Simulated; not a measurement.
# HoNbTe3: one candidate of a structure search, part 2 of 3

The task: take a trial cell of HoNbTe3 to zero force and stress.

DFT PBE, scalar-relativistic, plane waves, PAW; 4f electrons in the core of a trivalent norm-conserving potential. Earlier steps stand in the parts before.

**3. Rough relaxation on the coarse mesh**

Contents of input.yaml:

```yaml
crystal:
  lattice:
    - [5.23664014, 0.0, 0.0]
    - [0.0, 5.23664014, 0.0]
    - [0.0, 0.0, 5.23664014]
  atoms:
    - { symbol: Ho, position: [0.5, 0.5, 0.5] }
    - { symbol: Nb, position: [0.0, 0.0, 0.0] }
    - { symbol: Te, position: [0.0, 0.5, 0.0] }
    - { symbol: Te, position: [0.0, 0.0, 0.5] }
    - { symbol: Te, position: [0.5, 0.0, 0.0] }
basis:
  ecutwfc: 690
kpoints:
  mp_grid: { grid: [4, 4, 4] }
hamiltonian:
  xc: pbe
  pseudopotentials:
    kind: paw
    paw: { Ho: "pseudopotentials/pbe/nc/lanthanide_3plus/Ho.nc.paw" }
scf:
  occupations: { method: gaussian, width: 0.1 }
  lower_state_search: "off"
output:
  forces: true
  stress: true
  eigenvalues: true
relax:
  adjacent_minimum: "off"
  f_tol: 0.04
  max_steps: 70
  cell: { stress_tol: 0.4 }
```

Started as:

```console
> dft run input.yaml --threads 1 --pin off --max-ram 2560MiB --backend cpu --events-out ev --progress --plain --runs-dir out
```

Output:

```text
Warning: RAYON_NUM_THREADS=1 ignored (pool sized by the plan → 1); use --threads N
Ho: read from a norm-conserving record beside PAW files; such a site has no one-centre terms, and under a hybrid no exact exchange with its core (scaled_semilocal), whatever hamiltonian.pseudopotentials.frozen_core_exchange says
Engine: dft, aarch64-unknown-linux-gnu
Pseudopotentials: kind: paw
Pseudopotential: Ho, nc, valence charge 11, recommended cutoff 680.284656 eV (normal), <dir>
Pseudopotential: Nb, paw, valence charge 13, recommended cutoff 420 eV (normal), Nb.paw
Pseudopotential: Te, paw, valence charge 16, recommended cutoff 420 eV (normal), Te.paw
Functional definition: PBE
  parameter kappa = 0.804
  parameter beta = 0.06672455060314922
  exchange = pbe_x(kappa = kappa, mu = beta*pi^2/3)
  correlation = pbe_c(beta = beta)
Crystal: 5 atoms, lattice volume = 143.601 Å³
Basis set: ecut = 690 eV, 5887 PW (Γ), exchange–correlation on 90×90×90 points (8 copies of the dense FFT grid, shifted against one another)
Bands: 44, of which v1, the nominal top of the filled ones, is band 36 counted from 1 (35 counted from 0)
Symmetry: 48 space group operations
Space group: Pm-3m (ITA 221), of the structure as read, at distance tolerance 5.2e-5 Å
k-points: 10 of 64
Non-local potential: Ho, projectors of the file, l = 0: 2, l = 1: 2, l = 2: 2, l = 3: 1
Non-local potential: Nb, projectors of the file, l = 0: 3, l = 1: 2, l = 2: 2, l = 3: 1
Non-local potential: Te, projectors of the file, l = 0: 2, l = 1: 2, l = 2: 2, l = 3: 2
PAW form: soft (Blöchl's): semilocal exchange-correlation on the pseudo side does not see the compensation charge
PAW one-centre angular grid: Nb, 590 points (default); XC on 64 Gauss nodes
PAW one-centre angular grid: Te, 590 points (default); XC on 64 Gauss nodes
Initial density: superposition of atomic densities (chi_scale 0.1, normalization cell, long waves kept (reshape's long-wave potential 0.00 eV rms))
Initial wavefunctions: pseudopotential atomic-orbital guess
Functional: x = pbe(κ = 0.804, μ = 0.2195149727645171), c = pbe(β = 0.06672455060314922)
SCF iter   1: F=—  HF=-26693.832673 eV  |F-HF|=—  |Δ(HF+E_count)|=         —  Δρ=2.56e-2  dr2=1.10e0  ethr=3.10e-3  ⟨swp⟩=7.1  Hψ=1798  notcnv=0
preconditioner: auto → Kerker (q_TF=auto, 2.432 Å⁻¹)  [metal: Δε(μ)=0.076 eV  Ē_g=6.449 eV  σ=0.100 eV  W_gap=0.41  n_scr=32 (ndim 8)  ℏωp=15.8 eV  f_vac=0.000  D(μ)=7.37/eV (n_scr^D=80)]
SCF iter   2: F=—  HF=-26693.608115 eV  |F-HF|=—  |Δ(HF+E_count)|=   2.25e-1  Δρ=1.55e-2  dr2=4.24e-1  ethr=1.53e-3  ⟨swp⟩=2.7  Hψ=675  notcnv=0  defer=14
preconditioner: auto → Resta (q_TF=auto, 2.432 Å⁻¹)  ε∞=6.9  [insulator: Δε(μ)=0.160 eV  Ē_g=6.501 eV  σ=0.100 eV  W_gap=0.65  n_scr=32 (ndim 8)  ℏωp=15.8 eV  f_vac=0.000  D(μ)=6.49/eV (n_scr^D=56)  ε∞_Penn≈6.9]
SCF iter   3: F=—  HF=-26693.483727 eV  |F-HF|=—  |Δ(HF+E_count)|=   1.24e-1  Δρ=2.31e-3  dr2=7.92e-3  ethr=5.90e-4  ⟨swp⟩=2.2  Hψ=746  notcnv=0  defer=15
SCF iter   4: F=—  HF=-26693.483506 eV  |F-HF|=—  |Δ(HF+E_count)|=   2.20e-4  Δρ=7.90e-4  dr2=1.27e-3  ethr=1.10e-5  ⟨swp⟩=2.5  Hψ=827  notcnv=0  defer=13
SCF iter   5: F=—  HF=-26693.483666 eV  |F-HF|=—  |Δ(HF+E_count)|=   1.60e-4  Δρ=1.93e-4  dr2=7.89e-5  ethr=1.76e-6  ⟨swp⟩=2.0  Hψ=635  notcnv=0  defer=13
SCF iter   6: F=—  HF=-26693.483633 eV  |F-HF|=—  |Δ(HF+E_count)|=   3.37e-5  Δρ=5.84e-5  dr2=9.15e-6  ethr=1.10e-7  ⟨swp⟩=2.2  Hψ=787  notcnv=0  defer=13
SCF iter   7: F=—  HF=-26693.483635 eV  |F-HF|=—  |Δ(HF+E_count)|=   2.30e-6  Δρ=1.61e-5  dr2=5.35e-7  ethr=1.27e-8  ⟨swp⟩=2.2  Hψ=705  notcnv=0  defer=13
SCF iter   8: F=-26693.483635 eV  HF=-26693.483635 eV  |F-HF|=7.91e-9  |Δ(HF+E_count)|=   1.64e-7  Δρ=3.50e-6  dr2=2.51e-8  ethr=1.39e-10  ⟨swp⟩=11.1  Hψ=2190  notcnv=0
SCF 1 converged in 8 iterations: F = -26693.483635 eV  dr2 = 2.51e-8
relax step   1: F+E_penalty+E_count = -26693.48363511 eV  Δ(F+E_penalty+E_count) = +0.000e0 eV  max|allowed force component| = 1.586e-29 eV/Å  Δτ_max = 0.0000 Å  P = +7.065 GPa  Ω = 143.601 Å³  (8 SCF iters, dr2 threshold 1.00e-7 eV, accepted)
Crystal: 5 atoms, lattice volume = 165.643 Å³
Basis set: ecut = 690 eV, 6859 PW (Γ), exchange–correlation on 90×90×90 points (8 copies of the dense FFT grid, shifted against one another)
Initial density: handed on by an earlier stage of this run
Initial wavefunctions: those handed on with the density
iter 1 solved again at ethr=9.75e-4 eV; its pass at ethr=3.10e-3 eV (dr2=7.02e-1 eV) is discarded
SCF iter   1: F=—  HF=-26693.837545 eV  |F-HF|=—  |Δ(HF+E_count)|=         —  Δρ=1.20e-2  dr2=7.07e-1  ethr=9.75e-4  ⟨swp⟩=1.6  Hψ=2408  notcnv=0
preconditioner: auto → Kerker (q_TF=auto, 2.375 Å⁻¹)  [metal: Δε(μ)=0.006 eV  Ē_g=5.988 eV  σ=0.100 eV  W_gap=0.03  n_scr=32 (ndim 8)  ℏωp=14.7 eV  f_vac=0.000  D(μ)=9.07/eV (n_scr^D=80)]
SCF iter   2: F=—  HF=-26693.758745 eV  |F-HF|=—  |Δ(HF+E_count)|=   7.88e-2  Δρ=6.32e-3  dr2=2.03e-1  ethr=9.75e-4  ⟨swp⟩=2.0  Hψ=486  notcnv=0
SCF iter   3: F=—  HF=-26693.725409 eV  |F-HF|=—  |Δ(HF+E_count)|=   3.33e-2  Δρ=1.04e-3  dr2=2.10e-3  ethr=2.82e-4  ⟨swp⟩=2.8  Hψ=745  notcnv=0
SCF iter   4: F=—  HF=-26693.725328 eV  |F-HF|=—  |Δ(HF+E_count)|=   8.16e-5  Δρ=3.47e-4  dr2=5.92e-4  ethr=2.92e-6  ⟨swp⟩=2.2  Hψ=873  notcnv=0
SCF iter   5: F=—  HF=-26693.725296 eV  |F-HF|=—  |Δ(HF+E_count)|=   3.12e-5  Δρ=1.26e-4  dr2=5.35e-5  ethr=8.22e-7  ⟨swp⟩=2.0  Hψ=498  notcnv=0
SCF iter   6: F=—  HF=-26693.725251 eV  |F-HF|=—  |Δ(HF+E_count)|=   4.59e-5  Δρ=2.95e-5  dr2=2.54e-6  ethr=7.43e-8  ⟨swp⟩=2.0  Hψ=620  notcnv=0
SCF iter   7: F=-26693.725252 eV  HF=-26693.725252 eV  |F-HF|=1.06e-7  |Δ(HF+E_count)|=   1.38e-6  Δρ=1.06e-5  dr2=2.74e-7  ethr=6.94e-10  ⟨swp⟩=9.2  Hψ=2128  notcnv=0
the search or the solves at the SCF's close seem to have found levels that the self-consistency loop had missed (the run counts 1). By its estimate they hold under 1e-12 electrons; where the run keeps them, the occupations were computed again with them
SCF 2 converged in 7 iterations: F = -26693.725252 eV  dr2 = 2.74e-7
relax step   2: F+E_penalty+E_count = -26693.72525208 eV  Δ(F+E_penalty+E_count) = -2.416e-1 eV  max|allowed force component| = 4.260e-30 eV/Å  Δτ_max = 0.0000 Å  P = -2.358 GPa  Ω = 165.643 Å³  energy of the carried Pulay correction = -2.040e-4 eV  (7 SCF iters, dr2 threshold 5.00e-7 eV, accepted)
Crystal: 5 atoms, lattice volume = 159.519 Å³
Basis set: ecut = 690 eV, 6619 PW (Γ), exchange–correlation on 90×90×90 points (8 copies of the dense FFT grid, shifted against one another)
iter 1 solved again at ethr=5.81e-5 eV; its pass at ethr=3.10e-3 eV (dr2=4.18e-2 eV) is discarded
SCF iter   1: F=—  HF=-26693.785682 eV  |F-HF|=—  |Δ(HF+E_count)|=         —  Δρ=3.05e-3  dr2=4.17e-2  ethr=5.81e-5  ⟨swp⟩=1.8  Hψ=2394  notcnv=0
preconditioner: auto → Kerker (q_TF=auto, 2.390 Å⁻¹)  [metal: Δε(μ)=0.064 eV  Ē_g=5.976 eV  σ=0.100 eV  W_gap=0.34  n_scr=32 (ndim 8)  ℏωp=15.0 eV  f_vac=0.000  D(μ)=9.24/eV (n_scr^D=80)]
SCF iter   2: F=—  HF=-26693.781211 eV  |F-HF|=—  |Δ(HF+E_count)|=   4.47e-3  Δρ=1.53e-3  dr2=1.10e-2  ethr=5.79e-5  ⟨swp⟩=1.3  Hψ=467  notcnv=0
SCF iter   3: F=—  HF=-26693.779609 eV  |F-HF|=—  |Δ(HF+E_count)|=   1.60e-3  Δρ=2.12e-4  dr2=7.71e-5  ethr=1.52e-5  ⟨swp⟩=2.0  Hψ=528  notcnv=0
SCF iter   4: F=—  HF=-26693.779561 eV  |F-HF|=—  |Δ(HF+E_count)|=   4.81e-5  Δρ=6.24e-5  dr2=1.37e-5  ethr=1.07e-7  ⟨swp⟩=3.0  Hψ=887  notcnv=0
SCF iter   5: F=—  HF=-26693.779561 eV  |F-HF|=—  |Δ(HF+E_count)|=   1.84e-7  Δρ=2.00e-5  dr2=1.28e-6  ethr=1.90e-8  ⟨swp⟩=2.0  Hψ=581  notcnv=0
SCF iter   6: F=-26693.779561 eV  HF=-26693.779561 eV  |F-HF|=5.39e-8  |Δ(HF+E_count)|=   9.22e-8  Δρ=8.62e-6  dr2=1.74e-7  ethr=6.94e-10  ⟨swp⟩=7.5  Hψ=2083  notcnv=0
SCF 3 converged in 6 iterations: F = -26693.779561 eV  dr2 = 1.74e-7
relax step   3: F+E_penalty+E_count = -26693.77956093 eV  Δ(F+E_penalty+E_count) = -5.431e-2 eV  max|allowed force component| = 4.023e-30 eV/Å  Δτ_max = 0.0000 Å  P = -0.413 GPa  Ω = 159.519 Å³  energy of the carried Pulay correction = -1.503e-4 eV  (6 SCF iters, dr2 threshold 5.00e-7 eV, accepted)
Crystal: 5 atoms, lattice volume = 158.275 Å³
iter 1 solved again at ethr=2.93e-6 eV; its pass at ethr=3.10e-3 eV (dr2=2.11e-3 eV) is discarded
SCF iter   1: F=—  HF=-26693.781395 eV  |F-HF|=—  |Δ(HF+E_count)|=         —  Δρ=6.67e-4  dr2=2.00e-3  ethr=2.93e-6  ⟨swp⟩=3.0  Hψ=2026  notcnv=0
preconditioner: auto → Kerker (q_TF=auto, 2.393 Å⁻¹)  [metal: Δε(μ)=0.042 eV  Ē_g=6.022 eV  σ=0.100 eV  W_gap=0.23  n_scr=32 (ndim 8)  ℏωp=15.1 eV  f_vac=0.000  D(μ)=8.86/eV (n_scr^D=80)]
SCF iter   2: F=—  HF=-26693.781188 eV  |F-HF|=—  |Δ(HF+E_count)|=   2.07e-4  Δρ=3.28e-4  dr2=5.03e-4  ethr=2.78e-6  ⟨swp⟩=1.3  Hψ=445  notcnv=0
SCF iter   3: F=—  HF=-26693.781099 eV  |F-HF|=—  |Δ(HF+E_count)|=   8.98e-5  Δρ=4.86e-5  dr2=5.56e-6  ethr=6.99e-7  ⟨swp⟩=2.0  Hψ=724  notcnv=0
SCF iter   4: F=—  HF=-26693.781057 eV  |F-HF|=—  |Δ(HF+E_count)|=   4.12e-5  Δρ=1.82e-5  dr2=9.54e-7  ethr=7.73e-9  ⟨swp⟩=2.2  Hψ=675  notcnv=0
iter 5 did not close the SCF: its close was put off for the readings that it lacked (scf_convergence_deferred on its scf_iter line)
SCF iter   5: F=-26693.781057 eV  HF=-26693.781057 eV  |F-HF|=4.46e-9  |Δ(HF+E_count)|=   9.56e-9  Δρ=5.64e-6  dr2=1.09e-7  ethr=1.33e-9  ⟨swp⟩=2.0  Hψ=635  notcnv=0
SCF iter   6: F=-26693.781057 eV  HF=-26693.781057 eV  |F-HF|=1.24e-9  |Δ(HF+E_count)|=   7.28e-9  Δρ=2.05e-6  dr2=1.13e-8  ethr=1.52e-10  ⟨swp⟩=4.3  Hψ=1830  notcnv=0
SCF 4 converged in 6 iterations: F = -26693.781057 eV  dr2 = 1.13e-8
relax step   4: F+E_penalty+E_count = -26693.78105736 eV  Δ(F+E_penalty+E_count) = -1.496e-3 eV  max|allowed force component| = 5.621e-30 eV/Å  Δτ_max = 0.0000 Å  P = +0.034 GPa  Ω = 158.275 Å³  energy of the carried Pulay correction = -1.391e-4 eV  (6 SCF iters, dr2 threshold 4.27e-7 eV, accepted)
Basis set: ecut = 690 eV, 6619 PW (Γ), exchange–correlation on 96×96×96 points (8 copies of the dense FFT grid, shifted against one another)
Initial wavefunctions: pseudopotential atomic-orbital guess (no wavefunctions were taken with the density)
iter 1 solved again at ethr=3.52e-7 eV; its pass at ethr=3.10e-3 eV (dr2=2.53e-4 eV) is discarded
SCF iter   1: F=—  HF=-26693.781208 eV  |F-HF|=—  |Δ(HF+E_count)|=         —  Δρ=9.90e-5  dr2=4.34e-7  ethr=3.52e-7  ⟨swp⟩=4.0  Hψ=3117  notcnv=0
preconditioner: auto → Kerker (q_TF=auto, 2.393 Å⁻¹)  [metal: Δε(μ)=0.054 eV  Ē_g=6.029 eV  σ=0.100 eV  W_gap=0.30  n_scr=32 (ndim 8)  ℏωp=15.1 eV  f_vac=0.000  D(μ)=8.79/eV (n_scr^D=80)]
SCF iter   2: F=—  HF=-26693.781466 eV  |F-HF|=—  |Δ(HF+E_count)|=   2.58e-4  Δρ=5.04e-5  dr2=1.18e-7  ethr=6.03e-10  ⟨swp⟩=3.1  Hψ=962  notcnv=0
iter 3 did not close the SCF: its close was put off for the readings that it lacked (scf_convergence_deferred on its scf_iter line)
SCF iter   3: F=-26693.781510 eV  HF=-26693.781510 eV  |F-HF|=1.40e-9  |Δ(HF+E_count)|=   4.42e-5  Δρ=1.02e-6  dr2=1.48e-9  ethr=1.64e-10  ⟨swp⟩=2.4  Hψ=792  notcnv=0
iter 4 did not close the SCF: its close was put off for the readings that it lacked (scf_convergence_deferred on its scf_iter line)
SCF iter   4: F=-26693.781510 eV  HF=-26693.781510 eV  |F-HF|=4.07e-10  |Δ(HF+E_count)|=  9.97e-10  Δρ=4.72e-7  dr2=5.66e-10  ethr=2.05e-12  ⟨swp⟩=2.3  Hψ=687  notcnv=0
iter 5 did not close the SCF: its close was put off for the readings that it lacked (scf_convergence_deferred on its scf_iter line)
SCF iter   5: F=-26693.781510 eV  HF=-26693.781510 eV  |F-HF|=1.09e-11  |Δ(HF+E_count)|=  4.51e-10  Δρ=1.48e-7  dr2=5.90e-11  ethr=1.00e-12  ⟨swp⟩=2.0  Hψ=560  notcnv=0
SCF iter   6: F=-26693.781510 eV  HF=-26693.781510 eV  |F-HF|=1.09e-11  |Δ(HF+E_count)|=  1.46e-11  Δρ=5.83e-8  dr2=4.68e-12  ethr=1.00e-12  ⟨swp⟩=2.8  Hψ=1341  notcnv=0
SCF 5 converged in 6 iterations: F = -26693.781510 eV  dr2 = 4.68e-12
relax step   5: F+E_penalty+E_count = -26693.78150978 eV  Δ(F+E_penalty+E_count) = -4.524e-4 eV  max|allowed force component| = 2.761e-30 eV/Å  Δτ_max = 0.0000 Å  P = +0.043 GPa  Ω = 158.275 Å³  stress off target by 4.29e-2 GPa  SCF on the basis re-selected at this cell (its energy is not comparable with the rows above)  (6 SCF iters)
basis re-selected at this cell: Δ(F+E_penalty+E_count) = -4.524e-4 eV, ΔP = +0.009 GPa vs the last step (what re-selecting the basis moved, of the pressure what is left beyond the Pulay correction that the steps carried, after the strain that the cell walked since its last selection, with what the two solves' SCF thresholds leave and, on support functions, any second-order correction that the steps lacked; it is no measure of the basis error at this ecutwfc). The dense FFT grid was sized anew with the basis: this SCF ran on 48×48×48 points, the steps before it on 45×45×45, so part of this shift can come from that change (see relax.cell in the input reference). This SCF's stress stands 4.29e-2 GPa from its target on what of the cell is left free (relax.cell.stress_tol is 4.00e-1 GPa) and its largest allowed force component is 2.76e-30 eV/Å (relax.f_tol is 4.00e-2 eV/Å): within both
SCF converged after 6 iterations
Free energy (F): -26693.781510 eV
Harris-Foulkes:  -26693.781510 eV  (|F-HF|=1.09e-11)
Internal energy: -26693.737555 eV  (E = F + TS)
E sigma→0 (E₀):  -26693.759532 eV
Entropy (-TS):   -0.043955 eV (-8.791 meV/atom)
Fermi energy:    10.210668 eV
--- Per-component energies (eV) ---
  E_band       = -1070.414246
  E_kinetic    = 1225.405123
  E_local      = -5964.857598  (includes V_loc(G=0)·N_el)
  E_nonlocal   = -794.882739
  E_hartree    = 3219.683327
  E_xc         = -847.086828
  E_vxc        = -725.617335  (∫ρ·V_xc dr)
  E_paw        = -17062.131680  (= ΣΔE_a)
  E_vpaw       = -1249.828302  (= ΣTr[D̂ρ^β])
  E_aug_tail   = 0.000139  (compensation charges beyond the density's cutoff)
  E_ewald      = -6469.867299
  E_smearing   = -0.043955  (= −TS)
  E_closure    = 0.000000  (closes the sum)
  Σ components = -26693.781510   (vs F -26693.781510, Δ=0.00e0)
--- Forces (eV/Å), atoms counted from 1 ---
  atom   1  Ho     0.00000000     0.00000000    -0.00000000
  atom   2  Nb    -0.00000000     0.00000000     0.00000000
  atom   3  Te    -0.00000000     0.00000000     0.00000000
  atom   4  Te    -0.00000000    -0.00000000    -0.00000000
  atom   5  Te    -0.00000000    -0.00000000    -0.00000000
  max |Σ_I F_I| component: 4.47e-30 eV/Å
--- Stress (GPa, compression-positive) ---
        0.042876       0.000000      -0.000000
        0.000000       0.042876       0.000000
       -0.000000       0.000000       0.042876
  P = ⅓ Tr σ = 0.0429 GPa (0.429 kbar)
--- Band table (eV; the first three rows and the last of 10) ---
  k-point 0: bands = ["-45.5598", "-41.6781", "-26.8625", "-26.8625", "-26.8612", "-26.8461", "-26.8461", "-26.8451", "-26.8451", "-26.8451", "-26.8407", "-26.8340", "-26.8340", "-26.8340", "-26.8220", "-26.8220", "-26.8220", "-21.7018", "-21.7018", "-21.7018", "-16.3004", "-16.3004", "-16.3004", "-2.4295", "-0.8923", "-0.8923", "5.8669", "5.8669", "5.8669", "8.5260", "8.5260", "8.5260", "8.9094", "8.9094", "8.9094", "9.3768", "9.5354", "9.5354", "9.5354", "10.1052", "10.1052", "11.1228", "11.1228", "11.1228"]
  k-point 1: bands = ["-45.5596", "-41.6781", "-26.8708", "-26.8625", "-26.8616", "-26.8461", "-26.8454", "-26.8450", "-26.8450", "-26.8450", "-26.8414", "-26.8340", "-26.8324", "-26.8324", "-26.8239", "-26.8239", "-26.8220", "-21.7011", "-21.7011", "-21.6892", "-16.3014", "-16.3002", "-16.3002", "-2.2259", "-0.9751", "-0.8737", "5.5242", "5.9949", "5.9949", "7.4447", "7.4447", "7.6629", "7.8549", "8.9835", "9.1309", "9.1309", "10.4441", "10.4441", "10.5259", "10.5708", "10.7332", "10.9815", "11.5982", "11.6162"]
  k-point 2: bands = ["-45.5594", "-41.6781", "-26.8795", "-26.8625", "-26.8616", "-26.8461", "-26.8450", "-26.8450", "-26.8450", "-26.8443", "-26.8425", "-26.8341", "-26.8286", "-26.8286", "-26.8280", "-26.8280", "-26.8220", "-21.7004", "-21.7004", "-21.6767", "-16.3024", "-16.3001", "-16.3001", "-1.9502", "-1.1315", "-0.8548", "5.4050", "6.2749", "6.2749", "6.5314", "6.7475", "6.7475", "7.4400", "9.0362", "9.0362", "9.0677", "10.8320", "10.9007", "11.1324", "11.1635", "11.1635", "11.5969", "12.1545", "12.3385"]
  k-point 9: bands = ["-45.5586", "-41.6781", "-26.8806", "-26.8806", "-26.8806", "-26.8468", "-26.8450", "-26.8450", "-26.8450", "-26.8440", "-26.8440", "-26.8291", "-26.8291", "-26.8291", "-26.8261", "-26.8261", "-26.8261", "-21.6739", "-21.6739", "-21.6739", "-16.3019", "-16.3019", "-16.3019", "-0.9956", "-0.9956", "-0.9956", "4.0024", "5.2390", "5.2390", "5.2390", "5.9568", "5.9568", "9.1829", "10.1737", "10.1737", "10.1737", "10.9267", "10.9267", "10.9267", "11.1309", "11.1309", "11.1309", "11.3785", "11.3785"]
--- Relaxed structure (4 steps of the walk, 4 accepted, 1 SCFs on fresh bases) ---
  F+E_penalty+E_count = -26693.78150978 eV   max|allowed force component| = 2.761e-30 eV/Å   (the final SCF, on the basis selected at the relaxed cell)
  cell:  # Å, volume = 158.2747 Å³
    - [5.409251801369907, -4.814824860968089e-34, 7.703719777548943e-34]
    - [-1.2518544638517035e-33, 5.409251801369907, 0.0]
    - [2.824697251767946e-33, 0.0, 5.409251801369907]
  atoms:
    - { symbol: Ho, position: [0.5, 0.5, 0.5] }
    - { symbol: Nb, position: [2.8502926819386814e-35, 2.2986231305971826e-36, 2.298623130595582e-37] }
    - { symbol: Te, position: [1.0113941774614942e-35, 0.5, 2.298623130595582e-37] }
    - { symbol: Te, position: [1.6243603456212127e-35, -7.662077101986103e-36, 0.5] }
    - { symbol: Te, position: [0.5, 4.597246261195895e-36, 9.960700232560003e-37] }
```

It took 56 s on 1 thread of Arm Neoverse V1, shared host; peak memory 0.51 GiB.

Relaxation path:

| step | energy from step 1 (eV/cell) | largest force component (eV/Å) | pressure (GPa) | volume (Å³) |
| --- | --- | --- | --- | --- |
| 1 | 0.0000 | 0.0000 | 7.07 | 143.60 |
| 2 | -0.2416 | 0.0000 | -2.36 | 165.64 |
| 3 | -0.2959 | 0.0000 | -0.41 | 159.52 |
| 4 | -0.2974 | 0.0000 | 0.03 | 158.27 |
| 5 | -0.2979 | 0.0000 | 0.04 | 158.27 |

Step 1 is the start. Step 5 repeats the geometry before it on a plane-wave basis chosen anew for that cell, so its energy need not be comparable with the rows above.

|  | before | after | change |
| --- | --- | --- | --- |
| a (Å) | 5.237 | 5.409 | +3.3 % |
| b (Å) | 5.237 | 5.409 | +3.3 % |
| c (Å) | 5.237 | 5.409 | +3.3 % |
| volume (Å³/atom) | 28.72 | 31.65 | +10.2 % |
| shortest distance (Å) | 2.618 | 2.705 | +3.3 % |
| space group (0.01 Å) | Pm-3m | Pm-3m | same |

The run keeps the 48 symmetry operations of the start, so it could not have lowered the symmetry.

**4. Spin check on a coarse mesh**

Contents of input.yaml:

```yaml
crystal:
  lattice:
    - [5.4092518014, 0.0, 0.0]
    - [0.0, 5.4092518014, 0.0]
    - [0.0, 0.0, 5.4092518014]
  atoms:
    - { symbol: Ho, position: [0.5, 0.5, 0.5] }
    - { symbol: Nb, position: [0.0, 0.0, 0.0], spin: 1.0 }
    - { symbol: Te, position: [0.0, 0.5, 0.0] }
    - { symbol: Te, position: [0.0, 0.0, 0.5] }
    - { symbol: Te, position: [0.5, 0.0, 0.0] }
basis:
  ecutwfc: 690
kpoints:
  mp_grid: { grid: [4, 4, 4] }
hamiltonian:
  xc: pbe
  pseudopotentials:
    kind: paw
    paw: { Ho: "pseudopotentials/pbe/nc/lanthanide_3plus/Ho.nc.paw" }
scf:
  occupations: { method: gaussian, width: 0.1 }
  lower_state_search: "off"
output:
  forces: true
  stress: true
  eigenvalues: true
  populations: true
magnetization:
  spin_polarized: true
```

Started as:

```console
> dft run input.yaml --threads 1 --pin off --max-ram 2560MiB --backend cpu --events-out ev --progress --plain --runs-dir out
```

Output (excerpt; [...] marks lines left out):

```text
[...]
SCF converged after 17 iterations
Magnetization: 0.8083 μB (36.4042 up, 35.5958 down)
Absolute magnetization: 0.8470 μB (∫|ρ↑−ρ↓|, with the PAW one-centre terms)
Spin contamination: 0.0253 ħ² per cell (⟨S²⟩ above its minimum at these occupations)
[...]
        0.000000       0.221024       0.000000
        0.000000       0.000000       0.221024
  P = ⅓ Tr σ = 0.2210 GPa (2.210 kbar)
--- Band table (eV; the first three rows and the last of 20) ---
[...]
--- Löwdin populations: 5 sites ---
  site symbol       q [e]    m [muB]
     0     Ho     10.4163     0.2013
     1     Nb     13.0970     0.6152
     2     Te     16.0846    -0.0095
     3     Te     16.0846    -0.0095
     4     Te     16.0846    -0.0095
  spilling = 0.003235 (of n_electrons = 72.000000)
```

It took 52 s on 1 thread of Arm Neoverse V1, shared host; peak memory 0.66 GiB.

By site:

```
atom  moment in the atom's sphere (μB)  Löwdin electrons
 Ho1                              0.12             10.42
 Nb2                              0.44             13.10
 Te3                              0.00             16.08
 Te4                              0.00             16.08
 Te5                              0.00             16.08
```

The Löwdin counts miss 0.23 of the 72 electrons, which the atomic orbitals do not span, so they are no charges.

The same cell is solved with trial moments on Nb. The largest site moment that stays is 0.44 μB and the cell's total 0.81 μB. The workflow keeps spin only above 0.25 μB on a site, so spin is kept from here on.

(Part 2 of 3 ends here.)
